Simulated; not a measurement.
# Al4Os: from a guess to a relaxed structure, part 3 of 4

Aim: relax a trial structure of Al4Os and see where it ends.

DFT PBE, scalar-relativistic, plane waves, PAW. Earlier steps stand in the parts before.

## (4) Another rough relaxation

The end of the coarse run is made exact in the group found at a tolerance of 0.06 Å and reduced to its primitive cell.

Input file input.yaml:

```yaml
crystal:
  lattice:
    - [4.3069498885, 0.0, 0.0]
    - [-2.1534749442, 3.7299280162, 0.0]
    - [0.0, 0.0, 5.3358102468]
  atoms:
    - { symbol: Al, position: [0.3333333333, 0.6666666667, 0.2522696527] }
    - { symbol: Al, position: [0.6666666667, 0.3333333333, 0.2522696527] }
    - { symbol: Al, position: [0.6666666667, 0.3333333333, 0.7477303473] }
    - { symbol: Al, position: [0.3333333333, 0.6666666667, 0.7477303473] }
    - { symbol: Os, position: [0.0, 0.0, 0.5] }
basis:
  ecutwfc: 420
kpoints:
  mp_grid: { grid: [6, 6, 4] }
hamiltonian:
  xc: pbe
scf:
  occupations: { method: gaussian, width: 0.1 }
  lower_state_search: "off"
output:
  forces: true
  stress: true
  eigenvalues: true
relax:
  adjacent_minimum: "off"
  f_tol: 0.04
  max_steps: 70
  cell: { stress_tol: 0.4 }
```

Command:

```bash
$ dft run input.yaml --threads 1 --pin off --max-ram 2560MiB --backend cpu --events-out ev --progress --plain --runs-dir out
```

Standard output:

```text
Warning: RAYON_NUM_THREADS=1 ignored (pool sized by the plan → 1); use --threads N
Engine: dft, x86_64-unknown-linux-gnu
Pseudopotentials: kind: paw
Pseudopotential: Al, paw, valence charge 3, recommended cutoff 420 eV (normal), Al.paw
Pseudopotential: Os, paw, valence charge 16, recommended cutoff 420 eV (normal), Os.paw
Functional definition: PBE
  parameter kappa = 0.804
  parameter beta = 0.06672455060314922
  exchange = pbe_x(kappa = kappa, mu = beta*pi^2/3)
  correlation = pbe_c(beta = beta)
Crystal: 5 atoms, lattice volume = 85.718 Å³
Basis set: ecut = 420 eV, 1679 PW (Γ), exchange–correlation on 60×60×72 points (8 copies of the dense FFT grid, shifted against one another)
Bands: 19, of which v1, the nominal top of the filled ones, is band 14 counted from 1 (13 counted from 0)
Symmetry: 24 space group operations
Space group: P6/mmm (ITA 191), of the structure as read, at distance tolerance 4.4e-5 Å
k-points: 21 of 144
Non-local potential: Al, projectors of the file, l = 0: 2, l = 1: 2, l = 2: 1
Non-local potential: Os, projectors of the file, l = 0: 3, l = 1: 2, l = 2: 2, l = 3: 1
PAW form: soft (Blöchl's): semilocal exchange-correlation on the pseudo side does not see the compensation charge
PAW one-centre angular grid: Al, 110 points (default); XC on 64 Gauss nodes
PAW one-centre angular grid: Os, 590 points (default); XC on 64 Gauss nodes
Initial density: superposition of atomic densities (neutral atoms: chi_scale 0, normalization atom), corrected by the library's trained network
Initial wavefunctions: pseudopotential atomic-orbital guess
Functional: x = pbe(κ = 0.804, μ = 0.2195149727645171), c = pbe(β = 0.06672455060314922)
SCF iter   1: F=—  HF=-13533.563036 eV  |F-HF|=—  |Δ(HF+E_count)|=         —  Δρ=7.38e-3  dr2=4.68e-2  ethr=1.77e-3  ⟨swp⟩=6.4  Hψ=2162  notcnv=0
preconditioner: auto → Kerker (q_TF=auto, 2.264 Å⁻¹)  [metal: Δε(μ)=0.029 eV  Ē_g=6.000 eV  σ=0.100 eV  W_gap=0.16  n_scr=20 (ndim 8)  ℏωp=17.9 eV  f_vac=0.002  D(μ)=4.71/eV (n_scr^D=52)]
SCF iter   2: F=—  HF=-13533.559326 eV  |F-HF|=—  |Δ(HF+E_count)|=   3.71e-3  Δρ=3.98e-3  dr2=1.21e-2  ethr=1.67e-4  ⟨swp⟩=1.0  Hψ=567  notcnv=0
SCF iter   3: F=—  HF=-13533.558569 eV  |F-HF|=—  |Δ(HF+E_count)|=   7.57e-4  Δρ=4.97e-4  dr2=3.61e-4  ethr=4.33e-5  ⟨swp⟩=2.2  Hψ=542  notcnv=0
SCF iter   4: F=—  HF=-13533.558702 eV  |F-HF|=—  |Δ(HF+E_count)|=   1.33e-4  Δρ=1.42e-4  dr2=3.57e-5  ethr=1.29e-6  ⟨swp⟩=2.1  Hψ=556  notcnv=0
SCF iter   5: F=—  HF=-13533.558547 eV  |F-HF|=—  |Δ(HF+E_count)|=   1.55e-4  Δρ=4.86e-5  dr2=5.07e-6  ethr=1.27e-7  ⟨swp⟩=2.0  Hψ=554  notcnv=0
SCF iter   6: F=—  HF=-13533.558549 eV  |F-HF|=—  |Δ(HF+E_count)|=   1.97e-6  Δρ=1.44e-5  dr2=3.24e-7  ethr=1.81e-8  ⟨swp⟩=2.0  Hψ=560  notcnv=0
SCF iter   7: F=-13533.558549 eV  HF=-13533.558549 eV  |F-HF|=5.13e-9  |Δ(HF+E_count)|=   5.58e-8  Δρ=3.21e-6  dr2=1.20e-8  ethr=3.57e-10  ⟨swp⟩=6.7  Hψ=1769  notcnv=0
SCF 1 converged in 7 iterations: F = -13533.558549 eV  dr2 = 1.20e-8
relax step   1: F+E_penalty+E_count = -13533.55854894 eV  Δ(F+E_penalty+E_count) = +0.000e0 eV  max|allowed force component| = 3.961e-2 eV/Å  Δτ_max = 0.0000 Å  P = -0.040 GPa  Ω = 85.718 Å³  (7 SCF iters, dr2 threshold 1.00e-7 eV, accepted)
Crystal: 5 atoms, lattice volume = 85.790 Å³
Basis set: ecut = 420 eV, 1655 PW (Γ), exchange–correlation on 60×60×72 points (8 copies of the dense FFT grid, shifted against one another)
Initial density: handed on by an earlier stage of this run
Initial wavefunctions: those handed on with the density
iter 1 solved again at ethr=1.24e-6 eV; its pass at ethr=3.10e-3 eV (dr2=3.46e-4 eV) is discarded
SCF iter   1: F=—  HF=-13533.560432 eV  |F-HF|=—  |Δ(HF+E_count)|=         —  Δρ=5.41e-4  dr2=2.86e-4  ethr=1.24e-6  ⟨swp⟩=2.9  Hψ=2332  notcnv=0
preconditioner: auto → Kerker (q_TF=auto, 2.264 Å⁻¹)  [metal: Δε(μ)=0.008 eV  Ē_g=5.997 eV  σ=0.100 eV  W_gap=0.05  n_scr=20 (ndim 8)  ℏωp=17.9 eV  f_vac=0.000  D(μ)=4.95/eV (n_scr^D=52)]
SCF iter   2: F=—  HF=-13533.560203 eV  |F-HF|=—  |Δ(HF+E_count)|=   2.29e-4  Δρ=3.15e-4  dr2=1.11e-4  ethr=1.02e-6  ⟨swp⟩=1.0  Hψ=400  notcnv=0
SCF iter   3: F=—  HF=-13533.560171 eV  |F-HF|=—  |Δ(HF+E_count)|=   3.11e-5  Δρ=2.89e-5  dr2=1.38e-6  ethr=3.97e-7  ⟨swp⟩=2.5  Hψ=574  notcnv=0
iter 4 did not close the SCF: its close was put off for the readings that it lacked (scf_convergence_deferred on its scf_iter line)
SCF iter   4: F=-13533.560171 eV  HF=-13533.560171 eV  |F-HF|=3.84e-8  |Δ(HF+E_count)|=   4.32e-7  Δρ=8.07e-6  dr2=8.54e-8  ethr=4.92e-9  ⟨swp⟩=2.3  Hψ=591  notcnv=0
iter 5 did not close the SCF: its close was put off for the readings that it lacked (scf_convergence_deferred on its scf_iter line)
SCF iter   5: F=-13533.560171 eV  HF=-13533.560171 eV  |F-HF|=6.77e-10  |Δ(HF+E_count)|=   7.25e-9  Δρ=2.11e-6  dr2=9.43e-9  ethr=3.05e-10  ⟨swp⟩=2.1  Hψ=551  notcnv=0
SCF iter   6: F=-13533.560171 eV  HF=-13533.560171 eV  |F-HF|=3.58e-10  |Δ(HF+E_count)|=  4.40e-10  Δρ=6.06e-7  dr2=5.79e-10  ethr=3.37e-11  ⟨swp⟩=1.3  Hψ=1078  notcnv=0
SCF 2 converged in 6 iterations: F = -13533.560171 eV  dr2 = 5.79e-10
relax step   2: F+E_penalty+E_count = -13533.56017101 eV  Δ(F+E_penalty+E_count) = -1.622e-3 eV  max|allowed force component| = 7.437e-3 eV/Å  Δτ_max = 0.0027 Å  P = -0.074 GPa  Ω = 85.790 Å³  energy of the carried Pulay correction = -2.727e-5 eV  (6 SCF iters, dr2 threshold 5.00e-7 eV, accepted)
Initial wavefunctions: pseudopotential atomic-orbital guess (no wavefunctions were taken with the density)
iter 1 solved again at ethr=6.17e-8 eV; its pass at ethr=3.10e-3 eV (dr2=1.73e-5 eV) is discarded
SCF iter   1: F=—  HF=-13533.560349 eV  |F-HF|=—  |Δ(HF+E_count)|=         —  Δρ=4.22e-5  dr2=6.29e-8  ethr=6.17e-8  ⟨swp⟩=3.6  Hψ=3314  notcnv=0
preconditioner: auto → Kerker (q_TF=auto, 2.264 Å⁻¹)  [metal: Δε(μ)=0.006 eV  Ē_g=5.997 eV  σ=0.100 eV  W_gap=0.03  n_scr=20 (ndim 8)  ℏωp=17.9 eV  f_vac=0.000  D(μ)=4.96/eV (n_scr^D=52)]
SCF iter   2: F=—  HF=-13533.560179 eV  |F-HF|=—  |Δ(HF+E_count)|=   1.70e-4  Δρ=2.13e-5  dr2=1.48e-8  ethr=2.25e-10  ⟨swp⟩=2.4  Hψ=679  notcnv=0
iter 3 did not close the SCF: its close was put off for the readings that it lacked (scf_convergence_deferred on its scf_iter line)
SCF iter   3: F=-13533.560182 eV  HF=-13533.560182 eV  |F-HF|=4.46e-7  |Δ(HF+E_count)|=   2.70e-6  Δρ=8.04e-6  dr2=2.21e-9  ethr=5.28e-11  ⟨swp⟩=1.1  Hψ=402  notcnv=0
iter 4 did not close the SCF: its close was put off for the readings that it lacked (scf_convergence_deferred on its scf_iter line)
SCF iter   4: F=-13533.560182 eV  HF=-13533.560182 eV  |F-HF|=2.00e-11  |Δ(HF+E_count)|=   4.46e-7  Δρ=2.11e-7  dr2=8.52e-11  ethr=7.90e-12  ⟨swp⟩=1.8  Hψ=442  notcnv=0
iter 5 did not close the SCF: its close was put off for the readings that it lacked (scf_convergence_deferred on its scf_iter line)
SCF iter   5: F=-13533.560182 eV  HF=-13533.560182 eV  |F-HF|=1.82e-12  |Δ(HF+E_count)|=  2.36e-11  Δρ=1.02e-7  dr2=2.24e-11  ethr=1.00e-12  ⟨swp⟩=1.5  Hψ=416  notcnv=0
iter 6 did not close the SCF: its close was put off for the readings that it lacked (scf_convergence_deferred on its scf_iter line)
SCF iter   6: F=-13533.560182 eV  HF=-13533.560182 eV  |F-HF|=1.82e-12  |Δ(HF+E_count)|=  5.46e-12  Δρ=2.00e-8  dr2=6.48e-13  ethr=1.00e-12  ⟨swp⟩=1.0  Hψ=400  notcnv=0
SCF iter   7: F=-13533.560182 eV  HF=-13533.560182 eV  |F-HF|=0.00e0  |Δ(HF+E_count)|=  1.82e-12  Δρ=9.99e-9  dr2=1.84e-13  ethr=1.00e-12  ⟨swp⟩=1.9  Hψ=991  notcnv=0
SCF 3 converged in 7 iterations: F = -13533.560182 eV  dr2 = 1.84e-13
relax step   3: F+E_penalty+E_count = -13533.56018205 eV  Δ(F+E_penalty+E_count) = -1.104e-5 eV  max|allowed force component| = 7.437e-3 eV/Å  Δτ_max = 0.0000 Å  P = -0.073 GPa  Ω = 85.790 Å³  stress off target by 1.24e-1 GPa  SCF on the basis re-selected at this cell (its energy is not comparable with the rows above)  (7 SCF iters)
basis re-selected at this cell: Δ(F+E_penalty+E_count) = -1.104e-5 eV, ΔP = +0.001 GPa vs the last step (what re-selecting the basis moved, of the pressure what is left beyond the Pulay correction that the steps carried, after the strain that the cell walked since its last selection, with what the two solves' SCF thresholds leave and, on support functions, any second-order correction that the steps lacked; it is no measure of the basis error at this ecutwfc). This SCF's stress stands 1.24e-1 GPa from its target on what of the cell is left free (relax.cell.stress_tol is 4.00e-1 GPa) and its largest allowed force component is 7.44e-3 eV/Å (relax.f_tol is 4.00e-2 eV/Å): within both
SCF converged after 7 iterations
Free energy (F): -13533.560182 eV
Harris-Foulkes:  -13533.560182 eV  (|F-HF|=0.00e0)
Internal energy: -13533.535395 eV  (E = F + TS)
E sigma→0 (E₀):  -13533.547789 eV
Entropy (-TS):   -0.024787 eV (-4.957 meV/atom)
Fermi energy:    9.441937 eV
--- Per-component energies (eV) ---
  E_band       = -244.846858
  E_kinetic    = 654.960574
  E_local      = -2125.325104  (includes V_loc(G=0)·N_el)
  E_nonlocal   = 40.503550
  E_hartree    = 904.421936
  E_xc         = -424.932945
  E_vxc        = -398.760537  (∫ρ·V_xc dr)
  E_paw        = -10882.068434  (= ΣΔE_a)
  E_vpaw       = -225.069157  (= ΣTr[D̂ρ^β])
  E_aug_tail   = -0.000079  (compensation charges beyond the density's cutoff)
  E_ewald      = -1701.094893
  E_smearing   = -0.024787  (= −TS)
  E_closure    = -0.000000  (closes the sum)
  Σ components = -13533.560182   (vs F -13533.560182, Δ=0.00e0)
--- Forces (eV/Å), atoms counted from 1 ---
  atom   1  Al    -0.00000000    -0.00000000     0.00743703
  atom   2  Al     0.00000000     0.00000000     0.00743703
  atom   3  Al     0.00000000     0.00000000    -0.00743703
  atom   4  Al    -0.00000000    -0.00000000    -0.00743703
  atom   5  Os     0.00000000     0.00000000     0.00000000
  max |Σ_I F_I| component: 3.35e-17 eV/Å
--- Stress (GPa, compression-positive) ---
       -0.047389       0.000000       0.000000
        0.000000      -0.047389       0.000000
        0.000000       0.000000      -0.124016
  P = ⅓ Tr σ = -0.0729 GPa (-0.729 kbar)
--- Band table (eV; the first three rows and the last of 21) ---
  k-point 0: bands = ["-75.7859", "-35.2692", "-35.2692", "-35.1581", "-0.9649", "4.1615", "4.3453", "5.7769", "5.7769", "7.5938", "7.5938", "9.0967", "9.4144", "10.8889", "10.8889", "11.1785", "11.1785", "11.6933", "11.6933"]
  k-point 1: bands = ["-75.7859", "-35.2692", "-35.2692", "-35.1581", "-0.6945", "2.2586", "5.8535", "5.8535", "6.4658", "7.5052", "7.5052", "9.4378", "9.6793", "10.1802", "10.1802", "11.2448", "11.2448", "11.9043", "12.7037"]
  k-point 2: bands = ["-75.7859", "-35.2692", "-35.2692", "-35.1581", "-0.2447", "1.2148", "5.9381", "5.9381", "7.4251", "7.4251", "7.5294", "9.6735", "9.6735", "10.1658", "10.4667", "11.0674", "11.6739", "11.6739", "12.6734"]
  k-point 20: bands = ["-75.7859", "-35.2720", "-35.2720", "-35.1576", "2.9428", "2.9428", "3.4666", "3.4666", "4.5585", "6.5092", "8.3528", "8.3528", "8.4773", "8.4820", "8.4820", "13.1350", "13.1350", "14.0503", "14.8048"]
--- Relaxed structure (2 steps of the walk, 2 accepted, 1 SCFs on fresh bases) ---
  F+E_penalty+E_count = -13533.56018205 eV   max|allowed force component| = 7.437e-3 eV/Å   (the final SCF, on the basis selected at the relaxed cell)
  cell:  # Å, volume = 85.7901 Å³
    - [4.298664316857614, -2.881201145048732e-11, 0.0]
    - [-2.1493321584038556, 3.72275250075478, 0.0]
    - [0.0, 0.0, 5.360922760896008]
  atoms:
    - { symbol: Al, position: [0.33333333333333337, 0.6666666666666666, 0.2517549378289269] }
    - { symbol: Al, position: [0.6666666666666665, 0.3333333333333333, 0.2517549378289269] }
    - { symbol: Al, position: [0.6666666666666665, 0.3333333333333333, 0.7482450621710729] }
    - { symbol: Al, position: [0.33333333333333337, 0.6666666666666666, 0.7482450621710729] }
    - { symbol: Os, position: [-1.26923739645221e-35, 1.6350927231362846e-35, 0.49999999999999994] }
```

Run time: 8 s. Hardware: 1 thread of Intel Xeon at 2.70GHz, shared host; peak memory 0.38 GiB.

The steps of the relaxation:

```csv
step,E - E(step 1) (eV/cell),largest force component (eV/Å),pressure (GPa),volume (Å³)
1,0.0000,0.0396,-0.04,85.72
2,-0.0016,0.0074,-0.07,85.79
3,-0.0016,0.0074,-0.07,85.79
```

Step 1 is the start. Step 3 repeats the geometry before it on a plane-wave basis chosen anew for that cell, so its energy need not be comparable with the rows above.

|  | before | after | change |
| --- | --- | --- | --- |
| a (Å) | 4.307 | 4.299 | -0.2 % |
| b (Å) | 4.307 | 4.299 | -0.2 % |
| c (Å) | 5.336 | 5.361 | +0.5 % |
| volume (Å³/atom) | 17.14 | 17.16 | +0.1 % |
| shortest distance (Å) | 2.487 | 2.482 | -0.2 % |
| space group (0.01 Å) | P6/mmm | P6/mmm | same |

Forces and stress were held to the start's 24 operations: a distortion of lower symmetry was not tested.

## (5) Spin check on a coarse mesh

Input file input.yaml:

```yaml
crystal:
  lattice:
    - [4.2986643169, 0.0, 0.0]
    - [-2.1493321584, 3.7227525007, 0.0]
    - [0.0, 0.0, 5.3609227609]
  atoms:
    - { symbol: Al, position: [0.3333333333, 0.6666666667, 0.2517549378] }
    - { symbol: Al, position: [0.6666666667, 0.3333333333, 0.2517549378] }
    - { symbol: Al, position: [0.6666666667, 0.3333333333, 0.7482450622] }
    - { symbol: Al, position: [0.3333333333, 0.6666666667, 0.7482450622] }
    - { symbol: Os, position: [0.0, 0.0, 0.5], spin: 1.0 }
basis:
  ecutwfc: 420
kpoints:
  mp_grid: { grid: [6, 6, 4] }
hamiltonian:
  xc: pbe
scf:
  occupations: { method: gaussian, width: 0.1 }
  lower_state_search: "off"
output:
  forces: true
  stress: true
  eigenvalues: true
  populations: true
magnetization:
  spin_polarized: true
```

Command:

```bash
$ dft run input.yaml --threads 1 --pin off --max-ram 2560MiB --backend cpu --events-out ev --progress --plain --runs-dir out
```

Standard output, shortened:

```text
[...]
SCF converged after 17 iterations
Magnetization: 0.0001 μB (14.0000 up, 14.0000 down)
Absolute magnetization: 0.0001 μB (∫|ρ↑−ρ↓|, with the PAW one-centre terms)
Spin contamination: 0.0000 ħ² per cell (⟨S²⟩ above its minimum at these occupations)
[...]
--- Löwdin populations: 5 sites ---
  site symbol       q [e]    m [muB]
     0     Al      2.9801     0.0000
     1     Al      2.9801     0.0000
     2     Al      2.9801     0.0000
     3     Al      2.9801     0.0000
     4     Os     15.8272     0.0000
  spilling = 0.009021 (of n_electrons = 28.000000)
```

Run time: 14 s. Hardware: 1 thread of Intel Xeon at 2.70GHz, shared host; peak memory 0.4 GiB.

By site:

| atom | Löwdin electrons |
| --- | --- |
| Al1 | 2.98 |
| Al2 | 2.98 |
| Al3 | 2.98 |
| Al4 | 2.98 |
| Os5 | 15.83 |

The Löwdin counts miss 0.25 of the 28 electrons, which the atomic orbitals do not span, so they are no charges.

The same cell is solved with trial moments on Os. The largest site moment that stays is 0.00 μB and the cell's total 0.00 μB. The workflow keeps spin only above 0.25 μB on a site, so the next run goes without spin.

(Part 3 of 4 ends here.)
